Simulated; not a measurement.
**A single-point run on MnPbO3**

One self-consistent run on MnPbO3 (a structure type of another compound, with these elements put in), nothing relaxed, to see whether it is a metal or has a gap, how the charge is shared and how far the cell is from equilibrium.

All numbers below are computed with an electronic-structure code (DFT, r2SCAN, no spin polarisation, plane waves, PAW).

### Step 1. The cell

It takes space group Pm-3m (No. 221, cubic). Conventional cell: a = 3.915 Å, b = 3.915 Å, c = 3.915 Å, α = 90.00°, β = 90.00°, γ = 90.00°. Pb (site symmetry m-3m) is surrounded by 12 O at 2.77 Å. Around Mn (site symmetry m-3m) lie 6 O at 1.96 Å. O (site symmetry 4/mmm) is surrounded by 2 Mn at 1.96 Å and 4 Pb at 2.77 Å.

The coordinates stand in the input below.

It is a restart: the density comes from an earlier run on this cell.

### Step 2. Self-consistent run

File input.yaml:

```yaml
crystal:
  lattice:
    - [3.91454718, 0.0, 0.0]
    - [0.0, 3.91454718, 0.0]
    - [0.0, 0.0, 3.91454718]
  atoms:
    - { symbol: Pb, position: [0.0, 0.0, 0.0] }
    - { symbol: Mn, position: [0.5, 0.5, 0.5] }
    - { symbol: O, position: [0.5, 0.5, 0.0] }
    - { symbol: O, position: [0.5, 0.0, 0.5] }
    - { symbol: O, position: [0.0, 0.5, 0.5] }
  symmetry: { tolerance: 0.0003 }
kpoints:
  mp_grid: { grid: [9, 9, 9], shift: [0, 0, 0] }
  band_path:
    path:
      - [0.0, 0.0, 0.0]
      - [0.0, 0.5, 0.0]
      - [0.5, 0.5, 0.0]
      - [0.0, 0.0, 0.0]
      - [0.5, 0.5, 0.5]
      - [0.0, 0.5, 0.0]
      - [0.5, 0.5, 0.5]
      - [0.5, 0.5, 0.0]
    npoints: 8
magnetization:
  spin_polarized: false
scf:
  occupations: { method: fermi_dirac }
  lower_state_search: "off"
  max_iter: 200
hamiltonian:
  pseudopotentials: { kind: paw }
  xc: r2scan
basis:
  ecutwfc: 500
  fft_grid_basis: typed
output:
  forces: true
  stress: true
  eigenvalues: true
  bader: true
  populations: true
  elf: true
  write_potential: true
  volumetric_format: npy
  dos:
    e_range: [-12, 8]
    de: 0.05
    projected: { site_lists: { Mn: [Mn], O: [O], Pb: [Pb] } }
checkpoint:
  read: saved_state
```

Log, cut to the lines that bear on the results:

```text
Warning: RAYON_NUM_THREADS=1 ignored (pool sized by the plan → 1); use --threads N
[...]
Pseudopotentials: kind: paw
Pseudopotential: Pb, paw, valence charge 14, recommended cutoff 500 eV (meta_gga), Pb.paw
Pseudopotential: Mn, paw, valence charge 15, recommended cutoff 500 eV (meta_gga), Mn.paw
Pseudopotential: O, paw, valence charge 6, recommended cutoff 500 eV (meta_gga), O.paw
Functional definition: r2SCAN
[...]
Crystal: 5 atoms, lattice volume = 59.985 Å³
Basis set: ecut = 500 eV, 1503 PW (Γ), exchange–correlation on 120×120×120 points (64 copies of the dense FFT grid, shifted against one another)
Bands: 29, of which v1, the nominal top of the filled ones, is band 24 counted from 1 (23 counted from 0)
Symmetry: 48 space group operations
Space group: Pm-3m (ITA 221), of the structure as read, at distance tolerance 1.2e-3 Å
k-points: 35 of 729
[...]
SCF iter   1: F=-17529.049922 eV  HF=-17529.028085 eV  |F-HF|=2.18e-2  |Δ(HF+E_count)|=         —  Δρ=4.69e-3  dr2=1.15e-3  dr2_τ=1.59e-2  ethr=2.58e-6  ⟨swp⟩=2.7  Hψ=6460  notcnv=0
[...]
SCF iter   7: F=-17529.051116 eV  HF=-17529.051116 eV  |F-HF|=3.68e-8  |Δ(HF+E_count)|=   2.99e-7  Δρ=9.12e-6  dr2=5.55e-8  dr2_τ=9.68e-10  ethr=2.13e-10  ⟨swp⟩=9.6  Hψ=7338  notcnv=0
[...]
NSCF: frozen V_eff on 57 k-points
SCF converged after 7 iterations
Free energy (F): -17529.051116 eV
[...]
E sigma→0 (E₀):  -17528.956094 eV
Entropy (-TS):   -0.190045 eV (-38.009 meV/atom)
Fermi energy:    11.146250 eV
[...]
--- Forces (eV/Å), atoms counted from 1 ---
  atom   1  Pb    -0.00000000     0.00000000     0.00000000
  atom   2  Mn     0.00000000    -0.00000000     0.00000000
  atom   3  O      0.00000000     0.00000000    -0.00000000
  atom   4  O      0.00000000    -0.00000000    -0.00000000
  atom   5  O      0.00000000     0.00000000    -0.00000000
[...]
--- Stress (GPa, compression-positive) ---
      -15.409410      -0.000000       0.000000
        0.000000     -15.409410      -0.000000
        0.000000       0.000000     -15.409410
  P = ⅓ Tr σ = -15.4094 GPa (-154.094 kbar)
--- Band table (eV; the first three rows and the last of 35) ---
[...]
--- Löwdin populations: 5 sites ---
  site symbol       q [e]
     0     Pb     12.9473
     1     Mn     13.7556
     2      O      6.7109
     3      O      6.7109
     4      O      6.7109
  spilling = 0.003498 (of n_electrons = 47.000000)
--- Bader charges: 5 sites ---
  site symbol  charge [e]  shift [e]
     0     Pb      1.5091     0.0000
     1     Mn      1.8164     0.0070
     2      O     -1.1085     0.0023
     3      O     -1.1085     0.0023
     4      O     -1.1085     0.0023
  estimated error of the sums over rays = 5.4e-4 e
```

Run time: 39 s. Hardware: 1 thread of an Arm CPU, shared host; peak memory 0.5 GiB.

### Step 3. Forces on the atoms, stress on the cell

All forces vanish by the symmetry of the sites.

Principal stresses (compression positive): -15.41, -15.41, -15.41 GPa; their mean, the pressure, is -15.41 GPa.

### Step 4. Bands along the path

bands.tsv at the labelled points (eV, zero at the Fermi level):

```
point  band 23  band 24  band 25  band 26  band 27  band 28
    Γ    -1.33    -1.33    -1.33     0.48     0.48     7.62
    X    -0.72     0.16     0.16     0.48     2.28     3.05
    M     0.24     0.24     0.81     1.34     4.32     5.02
    Γ    -1.33    -1.33    -1.33     0.48     0.48     7.62
    R     0.17     0.17     0.17     4.33     4.33     6.68
    X    -0.72     0.16     0.16     0.48     2.28     3.05
    R     0.17     0.17     0.17     4.33     4.33     6.68
    M     0.24     0.24     0.81     1.34     4.32     5.02
```

The same bands between the corners:

```
distance (1/Å)  band 25  band 26
          0.00    -1.33     0.48
          0.20    -0.94     0.48
          0.40    -0.38     0.48
          0.60     0.02     0.48
          0.80     0.16     0.48
          1.00     0.32     0.79
          1.20     0.56     1.14
          1.40     0.74     1.30
          1.61     0.81     1.34
          1.89     0.65     1.27
          2.17     0.07     1.08
          2.46    -0.72     0.73
          2.74    -1.33     0.48
          3.09    -0.62     1.22
          3.44     0.13     2.57
          3.78     0.08     3.78
          4.13     0.17     4.33
          4.41     0.17     3.78
          4.70     0.38     2.53
          4.98     0.41     1.19
          5.27     0.16     0.48
          5.55     0.41     1.19
          5.83     0.38     2.53
          6.12     0.17     3.78
          6.40     0.17     4.33
          6.60     0.21     3.94
          6.80     0.35     2.98
          7.00     0.62     1.88
          7.20     0.81     1.34
```

### Step 5. Total and projected density of states

States per cell by energy window, from dos.tsv and pdos.tsv (tetrahedra; eV from the Fermi level):

```
from    to  total  Mn d   O p  Pb s  Pb p
-4.5  -4.0   1.40  0.26  1.00  0.03  0.07
-4.0  -3.5   1.45  0.32  0.98  0.05  0.06
-3.5  -3.0   1.33  0.31  0.83  0.11  0.05
-3.0  -2.5   1.44  0.29  1.00  0.07  0.04
-2.5  -2.0   2.45  0.24  2.02  0.10  0.05
-2.0  -1.5   2.02  0.14  1.69  0.13  0.03
-1.5  -1.0   1.19  0.15  0.95  0.07  0.01
-1.0  -0.5   0.78  0.56  0.20  0.01  0.01
-0.5   0.0   1.82  1.29  0.46  0.01  0.05
 0.0   0.5   2.94  1.96  0.83  0.03  0.10
 0.5   1.0   0.73  0.51  0.16  0.01  0.01
 1.0   1.5   0.71  0.53  0.11  0.00  0.00
 1.5   2.0   0.52  0.36  0.11  0.00  0.00
 2.0   2.5   0.50  0.32  0.14  0.00  0.00
 2.5   3.0   0.56  0.33  0.18  0.00  0.01
```

### Step 6. Atomic charges

By element, from the tables in the log (a charge is positive for electrons lost):

```
element  atoms  Bader charge (e)  Bader volume (Å³)  Löwdin charge (e)
     Pb      1             +1.51               18.3              +1.05
     Mn      1             +1.82                7.3              +1.25
      O      3             -1.11               11.4              -0.71
```

Löwdin charges rest on a small set of atomic orbitals that misses 0.3 % of the electrons, so they need not add up to the cell's charge and can differ from Bader's even in sign.

### Step 7. Maps of the fields

Maps in the plane spanned by b and c at height 0.500 along a (axes of the input's cell), one cell: b runs left to right (12 points from zero), c bottom to top (12 points), 90° apart. Near the nuclei they are pseudo-fields.

Valence density. Ten steps from '0' (0.05 e/Å³) to '9' (28.20 e/Å³), finer at the low end (step k begins (100^(k/10) - 1)/99 of the way up):
```
000135653100
000013431000
110012221001
331124442113
653247874235
764248984246
653247874235
331124442113
110012221001
000013431000
000135653100
000136763100
```

ELF. Ten even steps from '0' (0.02) to '9' (0.90):
```
000588688500
100168886100
651011111015
986112221168
788127872188
268128982186
788127872188
986112221168
651011111015
100168886100
000588688500
001697279610
```

Atoms within 0.2 Å of the plane, in fractions of b and c: Mn at (0.50, 0.50), O at (0.50, 0.00), O at (0.00, 0.50).

At the density minimum on each short contact:

```
contact  length (Å)  minimum at (fraction)  density (e/Å³)   ELF
 Mn2–O3       1.957   deep in a PAW sphere               –     –
 Pb1–O3       2.768                   0.53           0.174  0.10
```

```
fraction  Mn2–O3  Pb1–O3
     0.2    11.3    3.86
     0.3    3.54    1.35
     0.4   0.994   0.413
     0.5   0.628   0.184
     0.6   0.984   0.231
     0.7    2.12   0.651
     0.8     4.4    2.39
```

(Smooth valence density in e/Å³ at fractions of each contact.)

### Step 8. What came out

```
                                                 quantity                          value
                                            largest force                     0.000 eV/Å
                                                 pressure                      -15.4 GPa
           formation energy (elements from separate runs)                  -1.25 eV/atom
                                                character                          metal
density of states, mean within 0.25 eV of the Fermi level            6.3 per eV per cell
                                            Bader charges  Pb +1.51, Mn +1.82, O -1.11 e
```

What this shows: It is a metal; within 0.25 eV of the Fermi level the density of states averages 6.3 per eV per cell, mostly Mn d (68 %) and O p (27 %). Semilocal functionals often make such open-shell compounds metallic where a U or a hybrid opens a gap. By Bader's partition Mn gives up most (+1.82 e) and O takes most (-1.11 e). Set against separate runs on the elements (Pb fcc, alpha-Mn (A12), O2 molecule), it forms at -1.25 eV per atom, a bound cell by that test. At -15.4 GPa the cell is stretched and would shrink.

Caveats: an odd count of electrons without spin polarisation forces a partly filled band; no spin polarisation, so a magnetic state may lie lower.
